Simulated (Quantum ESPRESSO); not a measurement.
# Na2YC4 (P4mm) in Quantum ESPRESSO: reference runs

Reference runs on Na2YC4: the cell as given.

Everything below comes from runs of Quantum ESPRESSO 7.5. Logs are shortened: lines on timing, memory, paths and dates and some standing lists are left out, and cuts for length are marked.

### 1 The structure

Symmetry: P4mm, No. 99, tetragonal system. The conventional cell has a = 5.942 Å, b = 5.942 Å, c = 3.787 Å, α = 90.00°, β = 90.00°, γ = 90.00°. Na (site symmetry 2mm) is surrounded by 2 C at 2.37 Å. Y (site symmetry 4mm) has 4 C at 1.87 Å as nearest neighbours. Around C (site symmetry m) lie 2 C at 1.47 Å.

The cell was built by a generator and needn't be a form met in nature.

### 2 Single point, PBE

File pw.in:

```
&CONTROL
  calculation = 'scf'
  prefix = 'pwscf'
  outdir = './tmp'
  pseudo_dir = './pseudo'
  tprnfor = .true.
  tstress = .true.
  disk_io = 'nowf'
/
&SYSTEM
  ibrav = 0
  nat = 7
  ntyp = 3
  ecutwfc = 55
  ecutrho = 440
  nbnd = 31
  occupations = 'smearing'
  smearing = 'fd'
  degauss = 0.00367493
/
&ELECTRONS
  conv_thr = 1.4d-09
  electron_maxstep = 120
  mixing_beta = 0.5
/
ATOMIC_SPECIES
Na    22.9898 na_pbe_v1.5.uspp.F.UPF
Y     88.9058 Y_pbe_v1.uspp.F.UPF
C     12.0110 C.pbe-n-kjpaw_psl.1.0.0.UPF
CELL_PARAMETERS angstrom
   5.9417100100    0.0000000000    0.0000000000
   0.0000000000    5.9417100100    0.0000000000
   0.0000000000    0.0000000000    3.7869657200
ATOMIC_POSITIONS crystal
Na     0.5000000000    0.0000000000    0.6769184000
Na     0.0000000000    0.5000000000    0.6769184000
Y      0.0000000000    0.0000000000    0.9038595600
C      0.1752983100    0.0000000000    0.3137834900
C      0.8247016900    0.0000000000    0.3137834900
C      0.0000000000    0.1752983100    0.3137834900
C      0.0000000000    0.8247016900    0.3137834900
K_POINTS automatic
5 5 7 0 0 0
```

Potentials or basis: SSSP 1.3 efficiency PBE.

Command:

```console
$ OMP_NUM_THREADS=1 pw.x -in pw.in > pw.out
```

pw.out:

```text
This program is part of the open-source Quantum ESPRESSO suite
     for quantum simulation of materials; please cite
         "P. Giannozzi et al., J. Phys.:Condens. Matter 21 395502 (2009);
         "P. Giannozzi et al., J. Phys.:Condens. Matter 29 465901 (2017);
         "P. Giannozzi et al., J. Chem. Phys. 152 154105 (2020);
     in publications or presentations arising from this work. More details at

     file C.pbe-n-kjpaw_psl.1.0.0.UPF: wavefunction(s)  2S 2P renormalized
     Message from routine setup:
     using ibrav=0 with symmetry is DISCOURAGED, use correct ibrav instead

     G-vector sticks info
     --------------------
     sticks:   dense  smooth     PW     G-vecs:    dense   smooth      PW
     Sum        4421    2217    621               140611    49777    7495

     Using Slab Decomposition

     bravais-lattice index     =            0
     lattice parameter (alat)  =      11.2282  a.u.
     unit-cell volume          =     902.2167 (a.u.)^3
     number of atoms/cell      =            7
     number of atomic types    =            3
     number of electrons       =        45.00
     number of Kohn-Sham states=           31
     kinetic-energy cutoff     =      55.0000  Ry
     charge density cutoff     =     440.0000  Ry
     scf convergence threshold =      1.4E-09
     mixing beta               =       0.5000
     number of iterations used =            8  plain     mixing
     Exchange-correlation= SLA  PW   PBX  PBC
                           (   1   4   3   4   0   0   0)

     celldm(1)=  11.228205  celldm(2)=   0.000000  celldm(3)=   0.000000
     celldm(4)=   0.000000  celldm(5)=   0.000000  celldm(6)=   0.000000

     crystal axes: (cart. coord. in units of alat)
               a(1) = (   1.000000   0.000000   0.000000 )
               a(2) = (   0.000000   1.000000   0.000000 )
               a(3) = (   0.000000   0.000000   0.637353 )

     reciprocal axes: (cart. coord. in units 2 pi/alat)
               b(1) = (  1.000000  0.000000  0.000000 )
               b(2) = (  0.000000  1.000000  0.000000 )
               b(3) = (  0.000000  0.000000  1.568990 )

     PseudoPot. # 1 for Na read from file:
     na_pbe_v1.5.uspp.F.UPF
     Pseudo is Ultrasoft, Zval =  9.0
     Generated by new atomic code, or converted to UPF format
     Using radial grid of  819 points,  5 beta functions with:
                l(1) =   0
                l(2) =   0
                l(3) =   1
                l(4) =   1
                l(5) =   2
     Q(r) pseudized with  8 coefficients,  rinner =    1.250   1.250   1.250
                                                       1.250   1.250

     PseudoPot. # 2 for Y  read from file:
     Y_pbe_v1.uspp.F.UPF
     Pseudo is Ultrasoft + core correction, Zval = 11.0
     Generated by new atomic code, or converted to UPF format
     Using radial grid of  885 points,  6 beta functions with:
                l(1) =   0
                l(2) =   0
                l(3) =   1
                l(4) =   1
                l(5) =   2
                l(6) =   2
     Q(r) pseudized with  6 coefficients,  rinner =    1.200   1.200   1.200
                                                       1.200   1.200

     PseudoPot. # 3 for C  read from file:
     C.pbe-n-kjpaw_psl.1.0.0.UPF
     Pseudo is Projector augmented-wave + core cor, Zval =  4.0
     Generated using "atomic" code by A. Dal Corso  v.5.1
     Shape of augmentation charge: PSQ
     Using radial grid of 1073 points,  4 beta functions with:
                l(1) =   0
                l(2) =   0
                l(3) =   1
                l(4) =   1
     Q(r) pseudized with 0 coefficients

     atomic species   valence    mass     pseudopotential
     Na                9.00    22.98980     Na( 1.00)
     Y                11.00    88.90580     Y ( 1.00)
     C                 4.00    12.01100     C ( 1.00)

      8 Sym. Ops. (no inversion) found

   Cartesian axes

     site n.     atom                  positions (alat units)
         1        Na     tau(   1) = (   0.5000000   0.0000000   0.4314359  )
         2        Na     tau(   2) = (   0.0000000   0.5000000   0.4314359  )
         3        Y      tau(   3) = (   0.0000000   0.0000000   0.5760775  )
         4        C      tau(   4) = (   0.1752983   0.0000000   0.1999908  )
         5        C      tau(   5) = (   0.8247017   0.0000000   0.1999908  )
         6        C      tau(   6) = (   0.0000000   0.1752983   0.1999908  )
         7        C      tau(   7) = (   0.0000000   0.8247017   0.1999908  )

     number of k points=    24  Fermi-Dirac smearing, width (Ry)=  0.0037
                       cart. coord. in units 2pi/alat
        k(    1) = (   0.0000000   0.0000000   0.0000000), wk =   0.0114286
        k(    2) = (   0.0000000   0.0000000   0.2241414), wk =   0.0228571
        k(    3) = (   0.0000000   0.0000000   0.4482828), wk =   0.0228571
        k(    4) = (   0.0000000   0.0000000   0.6724241), wk =   0.0228571
        k(    5) = (   0.0000000   0.2000000   0.0000000), wk =   0.0457143
        k(    6) = (   0.0000000   0.2000000   0.2241414), wk =   0.0914286
[... 16 lines left out ...]
        k(   23) = (   0.4000000   0.4000000   0.4482828), wk =   0.0914286
        k(   24) = (   0.4000000   0.4000000   0.6724241), wk =   0.0914286

     Dense  grid:   140611 G-vectors     FFT dimensions: (  75,  75,  48)

     Smooth grid:    49777 G-vectors     FFT dimensions: (  54,  54,  36)

     Initial potential from superposition of free atoms

     starting charge      44.9828, renormalised to      45.0000

     negative rho (up, down):  4.199E-02 0.000E+00
     Starting wfcs are   39 randomized atomic wfcs

     Self-consistent Calculation

     iteration #  1     ecut=    55.00 Ry     beta= 0.50
     Davidson diagonalization with overlap
     ethr =  1.00E-02,  avg # of iterations =  2.8

     negative rho (up, down):  4.244E-02 0.000E+00

     total energy              =    -350.32279231 Ry
     estimated scf accuracy    <       2.28852681 Ry

     iteration #  2     ecut=    55.00 Ry     beta= 0.50
     Davidson diagonalization with overlap
     ethr =  5.09E-03,  avg # of iterations =  3.4

     negative rho (up, down):  4.212E-02 0.000E+00

     total energy              =    -350.87674775 Ry
     estimated scf accuracy    <       0.31441686 Ry

     iteration #  3     ecut=    55.00 Ry     beta= 0.50
     Davidson diagonalization with overlap
     ethr =  6.99E-04,  avg # of iterations =  3.8

     negative rho (up, down):  4.190E-02 0.000E+00

     total energy              =    -350.94669662 Ry
     estimated scf accuracy    <       0.02587206 Ry

     iteration #  4     ecut=    55.00 Ry     beta= 0.50
     Davidson diagonalization with overlap
     ethr =  5.75E-05,  avg # of iterations =  6.0
[... 46 lines left out ...]
     negative rho (up, down):  4.195E-02 0.000E+00

     total energy              =    -350.95165625 Ry
     estimated scf accuracy    <       0.00000010 Ry

     iteration # 10     ecut=    55.00 Ry     beta= 0.50
     Davidson diagonalization with overlap
     ethr =  2.12E-10,  avg # of iterations =  2.1

     negative rho (up, down):  4.195E-02 0.000E+00

     total energy              =    -350.95165635 Ry
     estimated scf accuracy    <          2.4E-09 Ry

     iteration # 11     ecut=    55.00 Ry     beta= 0.50
     Davidson diagonalization with overlap
     ethr =  5.43E-12,  avg # of iterations =  3.7

     negative rho (up, down):  4.195E-02 0.000E+00

     End of self-consistent calculation

          k = 0.0000 0.0000 0.0000 (  6273 PWs)   bands (ev):

   -47.5684 -47.5682 -36.1690 -19.5655 -19.5655 -19.5332 -19.5332 -19.4277
   -19.4261 -18.6938 -16.8375 -16.8375 -11.9429  -5.3504  -5.3504  -1.5580
    -1.3487  -0.0504   1.5840   1.5840   3.7910   4.4701   4.4701   6.3963
     7.3977   8.0083   8.0083   9.3534   9.6483  10.3561  11.0108

          k = 0.0000 0.0000 0.2241 (  6241 PWs)   bands (ev):

   -47.5683 -47.5681 -36.1600 -19.5651 -19.5651 -19.5320 -19.5320 -19.4322
   -19.4295 -18.9667 -16.8169 -16.8169 -11.3501  -5.6074  -5.6074  -1.5075
    -1.2175   0.0697   2.0895   2.0895   2.9789   4.5299   4.5299   6.5071
     6.6679   8.1858   8.1858   8.9190   9.2673  10.4103  12.0396

          k = 0.0000 0.0000 0.4483 (  6213 PWs)   bands (ev):

   -47.5681 -47.5679 -36.1397 -19.5643 -19.5643 -19.5294 -19.5294 -19.5089
   -19.4371 -19.4175 -16.7695 -16.7695  -9.9887  -6.1092  -6.1092  -1.3887
    -0.8832   0.3823   1.3150   3.2415   3.2415   4.6738   4.6738   5.4683
     6.3072   8.1127   8.6636   8.6636   8.6880  10.8147  11.2222

          k = 0.0000 0.0000 0.6724 (  6189 PWs)   bands (ev):

   -47.5679 -47.5677 -36.1233 -19.8455 -19.5636 -19.5636 -19.5272 -19.5272
   -19.4432 -19.4397 -16.7306 -16.7306  -8.7547  -6.4593  -6.4593  -1.2876
    -0.5701  -0.0721   0.7003   4.2535   4.2535   4.6400   4.8177   4.8177
     5.6193   7.5643   9.0139   9.0139   9.1499  10.4989  10.4990

          k = 0.0000 0.2000 0.0000 (  6243 PWs)   bands (ev):
[... 118 lines left out ...]
          k = 0.4000 0.4000 0.2241 (  6223 PWs)   bands (ev):

   -47.5682 -47.5682 -36.1602 -19.5671 -19.5616 -19.5361 -19.5197 -19.4310
   -19.4307 -18.9583 -16.8322 -16.8322 -11.3351  -5.6631  -5.6628  -1.5708
    -0.6248   0.6556   1.8406   1.8549   3.0933   3.5197   3.5362   6.3308
     6.8998   8.4408   8.5108   9.2054   9.7694  11.6707  11.9108

          k = 0.4000 0.4000 0.4483 (  6223 PWs)   bands (ev):

   -47.5680 -47.5680 -36.1398 -19.6101 -19.5664 -19.5610 -19.5183 -19.4405
   -19.4389 -19.3995 -16.7811 -16.7811  -9.9759  -6.1572  -6.1570  -1.4465
    -0.3836   0.8937   1.4520   2.7670   2.7805   3.9913   3.9979   5.8477
     6.5454   7.8186   8.5502   8.5862   9.3059  10.8290  10.9521

          k = 0.4000 0.4000 0.6724 (  6191 PWs)   bands (ev):

   -47.5678 -47.5678 -36.1234 -19.8779 -19.5658 -19.5605 -19.5173 -19.4845
   -19.4454 -19.4448 -16.7391 -16.7391  -8.7450  -6.5034  -6.5033  -1.3404
    -0.1901   0.0834   1.1267   3.5600   3.5712   4.3188   4.3217   5.1552
     6.5988   6.9980   8.4735   8.5383   9.0990  10.4978  10.6121

     the Fermi energy is     4.5119 ev

!    total energy              =    -350.95165638 Ry
     estimated scf accuracy    <          2.2E-10 Ry
     smearing contrib. (-TS)   =      -0.00248550 Ry
     internal energy E=F+TS    =    -350.94917087 Ry

     The total energy is F=E-TS. E is the sum of the following terms:
     one-electron contribution =    -302.40290671 Ry
     hartree contribution      =     164.25011805 Ry
     xc contribution           =     -70.09492368 Ry
     ewald contribution        =    -117.99585196 Ry
     one-center paw contrib.   =     -24.70560657 Ry

     convergence has been achieved in  11 iterations

     negative rho (up, down):  4.195E-02 0.000E+00

     Forces acting on atoms (cartesian axes, Ry/au):

     atom    1 type  1   force =     0.00000000    0.00000000    0.01083889
     atom    2 type  1   force =     0.00000000    0.00000000    0.01083889
     atom    3 type  2   force =     0.00000000    0.00000000   -1.04586424
     atom    4 type  3   force =     0.20746647    0.00000000    0.25604661
     atom    5 type  3   force =    -0.20746647    0.00000000    0.25604661
     atom    6 type  3   force =     0.00000000    0.20746647    0.25604661
     atom    7 type  3   force =     0.00000000   -0.20746647    0.25604661

     Total force =     1.236315     Total SCF correction =     0.000035

     Computing stress (Cartesian axis) and pressure

     negative rho (up, down):  4.195E-02 0.000E+00
          total   stress  (Ry/bohr**3)                   (kbar)     P=      355.15
   0.00134734   0.00000000   0.00000000          198.20        0.00        0.00
   0.00000000   0.00134734   0.00000000            0.00      198.20        0.00
   0.00000000   0.00000000   0.00454816            0.00        0.00      669.06

=------------------------------------------------------------------------------=
   JOB DONE.
=------------------------------------------------------------------------------=
```

It took 53 s on 1 thread of AMD EPYC 9R45 (Zen 5), shared host; peak memory 0.61 GiB.

What came out:

| Property | Result |
| --- | --- |
| Free energy | -4774.9405 eV |
| Pressure | 35.5 GPa |
| Largest force | 26.890 eV/Å |
| Band gap on the k mesh | none (metal or under the smearing width) |

Forces in eV/Å, atoms in the order of the input:
```
Na    0.000   0.000   0.279
Na    0.000   0.000   0.279
Y     0.000   0.000 -26.890
C     5.334   0.000   6.583
C    -5.334   0.000   6.583
C     0.000   5.334   6.583
C     0.000  -5.334   6.583
```

Stress tensor (GPa, compression positive):
```
19.82  0.00  0.00
 0.00 19.82  0.00
 0.00  0.00 66.91
```

Caveat: the pressure on the cell as given is tens of GPa; forces of over 1 eV/Å show positions far from the minimum, so gaps and moduli don't describe the material at rest.
